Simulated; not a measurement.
# PdBrCl: the cost of one run

Method: DFT PBE+D3(BJ), scalar-relativistic, plane waves, PAW.

### 1 Starting point

The structure is trigonal, space group P3m1 (No. 156). Conventional cell: a = 3.402 Å, b = 3.402 Å, c = 20.886 Å, α = 90.00°, β = 90.00°, γ = 120.00°. Around Pd (site symmetry 3m) lie 3 Cl at 2.44 Å and 3 Br at 2.44 Å. Cl (site symmetry 3m) has 3 Pd at 2.44 Å as nearest neighbours. Br (site symmetry 3m) has 3 Pd at 2.44 Å as nearest neighbours.

Structure file:

```
Pd Cl Br
1.0
     3.40239    0.00000    0.00000
    -1.70119    2.94655    0.00000
     0.00000    0.00000   20.88577
Pd Cl Br
1 1 1
Direct
  0.00000 0.00000 0.50000
  0.33333 0.66667 0.56908
  0.66667 0.33333 0.43092
```

Free-standing sheet.

### 2 Relaxing the sheet and its cell in the plane

Input file input.yaml:

```yaml
crystal:
  lattice:
    - [3.40238544, 0.0, 0.0]
    - [-1.70119272, 2.94655222, 0.0]
    - [0.0, 0.0, 20.8857706661]
  atoms:
    - { symbol: Pd, position: [0.0, 0.0, 0.5] }
    - { symbol: Cl, position: [0.33333333, 0.66666667, 0.5690846106] }
    - { symbol: Br, position: [0.66666667, 0.33333333, 0.4309153894] }
basis:
  ecutwfc: 420
  fft_grid_basis: typed
kpoints:
  mp_grid: { grid: [12, 12, 1] }
hamiltonian:
  xc: pbe
  dispersion: d3bj
scf:
  occupations: { method: gaussian, width: 0.05 }
output:
  forces: true
  eigenvalues: true
  stress: true
efield:
  axis: 3
  dipole_correction: true
  ramp_width: 0.04
relax:
  adjacent_minimum: "off"
  f_tol: 0.02
  max_steps: 60
  cell: { fix: [c, alpha, beta], stress_tol: 0.05 }
```

Run with:

```
dft run input.yaml --threads 1 --pin off --max-ram 2211MiB --backend cpu --events-out ev --progress --plain --runs-dir out
```

**Question.** How long does this run take on 1 thread of Arm Neoverse V1, shared host, and how much memory does it need?

About 87 s, with a peak of 0.44 GiB.
